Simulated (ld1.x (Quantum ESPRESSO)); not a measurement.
# Arsenic: generating and testing a PAW potential

Do these settings give a usable potential? It is generated, then checked for transferability, scattering, ghosts and hardness.

The numbers are computed with ld1.x (Quantum ESPRESSO) 7.5 (revPBE, scalar-relativistic, spin-unpolarised reference atom).

## 1. The atom and the settings

The settings as typed:

```json
{"element": "arsenic (As, Z = 33)", "type": "PAW", "frozen core": "[Ar]", "valence charge": "15", "reference configuration": "3d10 4s2 4p3", "partial waves": "4s (bound): rcut 1.10, rcutus 1.50 bohr; 4s channel at -0.5 Ry: rcut 1.10, rcutus 1.50 bohr; 4p (bound): rcut 1.55, rcutus 2.05 bohr; 4p channel at 3.2 Ry: rcut 1.55, rcutus 2.05 bohr; 3d (bound): rcut 0.50, rcutus 0.70 bohr; 3d channel at 2 Ry: rcut 0.50, rcutus 0.70 bohr; 4f channel at -0.05 Ry: rcut 1.55, rcutus 1.75 bohr; 4f channel at 2.45 Ry: rcut 1.55, rcutus 1.75 bohr", "local potential": "all-electron potential smoothed inside 0.55 bohr (lloc = -2)", "core correction": "Bessel-smoothed model core, default radius (core density twice the valence density)", "augmentation charge": "BESSEL, radius 0.45 bohr"}
```

The outer shells as boxes (Hund's rule for the drawing; the calculation is spin-unpolarised):

```
[Ar] core
3d [↑↓][↑↓][↑↓][↑↓][↑↓]
4s [↑↓]
4p [↑ ][↑ ][↑ ]
```

The nodes and maxima of the atom's own shells, from an earlier all-electron run, set the scale for the radii.

All-electron outer shells of the reference configuration (revPBE, scalar-relativistic, ld1.x):

```json
{"shell": "3s", "level (eV)": "-190.37", "outermost node (bohr)": "0.25", "outermost maximum (bohr)": "0.52"}
{"shell": "3p", "level (eV)": "-133.68", "outermost node (bohr)": "0.22", "outermost maximum (bohr)": "0.52"}
{"shell": "3d", "level (eV)": "-40.59", "outermost node (bohr)": "–", "outermost maximum (bohr)": "0.48"}
{"shell": "4s", "level (eV)": "-14.43", "outermost node (bohr)": "0.73", "outermost maximum (bohr)": "1.61"}
{"shell": "4p", "level (eV)": "-5.15", "outermost node (bohr)": "0.78", "outermost maximum (bohr)": "2.00"}
```

## 2. Generating the potential

Input file As.in:

```
 &input
   title='As', zed=33., rel=1, dft='REVPBE', iswitch=3,
   config='[Ar] 3d10 4s2 4p3 4f-2',
   nld=4, rlderiv=2.25, eminld=-5.0, emaxld=5.0, deld=0.02
 /
 &inputp
   pseudotype=3, lpaw=.true., tm=.true., lloc=-2, rcloc=0.55,
   nlcc=.true., new_core_ps=.true.,
   which_augfun='BESSEL', rmatch_augfun=0.45,
   file_pseudopw='As.UPF', file_wfcaegen='ae.wfc', file_wfcncgen='nc.wfc', file_beta='beta', file_chi='chi', file_wfcusgen='us.wfc'
 /
8
4S  1  0   2.00   0.00  1.10  1.50  0.0
4S  1  0   0.00  -0.50  1.10  1.50  0.0
4P  2  1   3.00   0.00  1.55  2.05  0.0
4P  2  1   0.00   3.20  1.55  2.05  0.0
3D  3  2  10.00   0.00  0.50  0.70  0.0
3D  3  2   0.00   2.00  0.50  0.70  0.0
4F  4  3  -2.00  -0.05  1.55  1.75  0.0
4F  4  3  -2.00   2.45  1.55  1.75  0.0
 &test
   configts(1)='3d10 4s2 4p3'
 /
```

Run with:

```console
$ ld1.x < As.in > As.out
```

Output in As.out (without the banner and most projector matrices):

```text
     Program LD1 v.7.5
     --------------------------- All-electron run ----------------------------

     As
     scalar relativistic calculation

     atomic number is 33.00
     dft =REVPBE   lsd =0 sic =0 latt =0  beta=0.20 tr2=1.0E-14
     Exchange-correlation= REVPBE
                           (   1   4   4   4   0   0   0)
     mesh =1209 r(mesh) =  99.83237 a.u. xmin = -7.00 dx = 0.01250
     1 Ry =  13.60569312 eV, c = 137.03599908

     n l     nl                  e(Ry)          e(Ha)          e(eV)
     1 0     1S 1( 2.00)      -861.4256      -430.7128    -11720.2919
     2 0     2S 1( 2.00)      -109.2830       -54.6415     -1486.8711
     2 1     2P 1( 6.00)       -95.8077       -47.9038     -1303.5300
     3 0     3S 1( 2.00)       -13.9920        -6.9960      -190.3708
     3 1     3P 1( 6.00)        -9.8250        -4.9125      -133.6756
     3 2     3D 1(10.00)        -2.9834        -1.4917       -40.5911
     4 0     4S 1( 2.00)        -1.0608        -0.5304       -14.4323
     4 1     4P 1( 3.00)        -0.3788        -0.1894        -5.1543

     final scf error:  8.2E-15 reached in  39 iterations

     Etot =   -4521.946516 Ry,   -2260.973258 Ha,  -61524.216621 eV

     Ekin =    4609.027880 Ry,    2304.513940 Ha,   62709.018931 eV
     Encl =  -10899.112628 Ry,   -5449.556314 Ha, -148289.981733 eV
     Eh   =    1935.692930 Ry,     967.846465 Ha,   26336.443988 eV
     Exc  =    -167.554698 Ry,     -83.777349 Ha,   -2279.697808 eV

     normalization and overlap integrals

     s(1S/1S) =  1.000000  <r> =   0.0455  <r2> =    0.0028  r(max) =   0.0296
     s(2S/2S) =  1.000000  <r> =   0.2027  <r2> =    0.0485  r(max) =   0.1701
     s(2P/2P) =  1.000000  <r> =   0.1772  <r2> =    0.0385  r(max) =   0.1358
     s(3S/3S) =  1.000000  <r> =   0.5981  <r2> =    0.4123  r(max) =   0.5239
     s(3P/3P) =  1.000000  <r> =   0.6171  <r2> =    0.4475  r(max) =   0.5239
     s(3D/3D) =  1.000000  <r> =   0.6781  <r2> =    0.5818  r(max) =   0.4800
     s(4S/4S) =  1.000000  <r> =   1.9422  <r2> =    4.3475  r(max) =   1.6136
     s(4P/4P) =  1.000000  <r> =   2.5545  <r2> =    7.7632  r(max) =   1.9957

     ------------------------ End of All-electron run ------------------------

     --------------------- Generating PAW atomic setup --------------------

      Generating local potential from pseudized AE potential:
      Matching radius rcloc =   0.5500
      Enforcing V''(0)=0 (lloc=-2)

      Local pseudo, rcloc= 0.551 Estimated cut-off energy=   100.82 Ry

      Computing core charge for nlcc:

       r > 0.28 : true rho core
      Core charge pseudized with two Bessel functions
      Integrated core pseudo-charge :  15.13
      Wfc-us  4S rcutus= 1.497  Estimated cut-off energy=    19.23 Ry
      Wfc-us  4S rcutus= 1.497  Estimated cut-off energy=    19.96 Ry
      Wfc-us  4P rcutus= 2.072  Estimated cut-off energy=    17.55 Ry
      Wfc-us  4P rcutus= 2.072  Estimated cut-off energy=    30.66 Ry
      Wfc-us  3D rcutus= 0.707  Estimated cut-off energy=   228.28 Ry
      Wfc-us  3D rcutus= 0.707  Estimated cut-off energy=   255.05 Ry
      Wfc-us  4F rcutus= 1.739  Estimated cut-off energy=    45.91 Ry
      Wfc-us  4F rcutus= 1.739  Estimated cut-off energy=    48.00 Ry

     Required augmentation: BESSEL   radius:    0.450000
     Suggested rho cutoff for augmentation: 760.40 Ry

     Estimated PAW energy = -356.754007 Ryd

     The PAW screened D coefficients
     1.59833     1.55901     0.00000     0.00000     0.00000     0.00000
     0.00000     0.00000
     1.55901     1.52073     0.00000     0.00000     0.00000     0.00000
     0.00000     0.00000
     0.00000     0.00000     0.82545     1.15793     0.00000     0.00000
     0.00000     0.00000
     0.00000     0.00000     1.15793     1.72839     0.00000     0.00000
     0.00000     0.00000
     0.00000     0.00000     0.00000     0.00000    -4.22263    -2.77861
     0.00000     0.00000
     0.00000     0.00000     0.00000     0.00000    -2.77861    -1.76773
     0.00000     0.00000
     0.00000     0.00000     0.00000     0.00000     0.00000     0.00000
    -0.00359    -0.00805
     0.00000     0.00000     0.00000     0.00000     0.00000     0.00000
    -0.00805    -0.00395

     The PAW descreened D coefficients (US)
    -0.75684    -0.80251     0.00000     0.00000     0.00000     0.00000
     0.00000     0.00000
    -0.80251    -0.84202     0.00000     0.00000     0.00000     0.00000
     0.00000     0.00000
     0.00000     0.00000    -3.60587    -4.59833     0.00000     0.00000
     0.00000     0.00000
     0.00000     0.00000    -4.59833    -6.20129     0.00000     0.00000
     0.00000     0.00000
     0.00000     0.00000     0.00000     0.00000     4.51527     3.94550
     0.00000     0.00000
     0.00000     0.00000     0.00000     0.00000     3.94550     3.32740
     0.00000     0.00000
     0.00000     0.00000     0.00000     0.00000     0.00000     0.00000
    -0.16701    -0.05578
     0.00000     0.00000     0.00000     0.00000     0.00000     0.00000
    -0.05578     0.12722

     ------------------- End of pseudopotential generation -------------------

     [... the all-electron block is printed once more ...]


     Computing logarithmic derivative in   2.24737
     Computing logarithmic derivative in   2.24737
     Computing the partial wave expansion
     R is outside the sphere for l=    0 j= 0.00
     R is outside the sphere for l=    0 j= 0.00
     R is outside the sphere for l=    1 j= 0.00
     R is outside the sphere for l=    1 j= 0.00
     R is outside the sphere for l=    2 j= 0.00
     R is outside the sphere for l=    2 j= 0.00
     R is outside the sphere for l=    3 j= 0.00
     R is outside the sphere for l=    3 j= 0.00

     ---------------------- Testing the pseudopotential ----------------------

     As
     scalar relativistic calculation

     atomic number is 33.00   valence charge is 15.00
     dft = SLA  PW   REVX PBC   lsd =0 sic =0 latt =0  beta=0.20 tr2=1.0E-14
     mesh =1209 r(mesh) =  99.83237 xmin = -7.00 dx = 0.01250

     n l     nl             e AE (Ry)        e PS (Ry)    De AE-PS (Ry)
     3 2     3D   1(10.00)       -2.98339       -2.98350        0.00011
     1 0     4S   1( 2.00)       -1.06075       -1.06076        0.00001
     2 1     4P   1( 3.00)       -0.37883       -0.37884        0.00000

     eps = 8.1E-15  iter =  7

     Etot =   -4521.946516 Ry,   -2260.973258 Ha,  -61524.216621 eV
     Etotps =  -356.754575 Ry,    -178.377288 Ha,   -4853.893270 eV

     Ekin =     363.168489 Ry,     181.584245 Ha,    4941.159014 eV
     Encl =    -750.748168 Ry,    -375.374084 Ha,  -10214.449191 eV
     Ehrt =     198.379652 Ry,      99.189826 Ha,    2699.092663 eV
     Ecxc =    -167.554548 Ry,     -83.777274 Ha,   -2279.695756 eV
     (Ecc =     -71.037819 Ry,     -35.518909 Ha,    -966.518760 eV)

     ---------------------- End of pseudopotential test ----------------------
```

Run time: 4 s. Hardware: 1 thread, shared host. This counts the later configuration tests of the new file too.

Partial waves on a coarse radial grid (AE all-electron, PS pseudo):

```
r (bohr)    4p AE   4p PS
   0.103   0.1691  0.0065
   0.205   0.0245  0.0255
   0.308  -0.1781  0.0563
   0.410  -0.2735  0.0968
   0.513  -0.2621  0.1460
   0.615  -0.1830  0.2006
   0.718  -0.0705  0.2593
   0.820   0.0503  0.3185
   0.923   0.1684  0.3772
   1.025   0.2745  0.4323
   1.128   0.3678  0.4832
   1.230   0.4458  0.5280
   1.332   0.5100  0.5665
   1.435   0.5619  0.5987
   1.538   0.6021  0.6244
   1.640   0.6314  0.6437
   1.743   0.6518  0.6574
   1.845   0.6640  0.6660
   1.948   0.6695  0.6698
   2.050   0.6690  0.6690
   2.153   0.6637  0.6637
   2.255   0.6544  0.6544
   2.358   0.6417  0.6417
   2.460   0.6266  0.6266
   2.562   0.6094  0.6094
   2.665   0.5904  0.5904
```

(Part 1 of 2 ends here.)
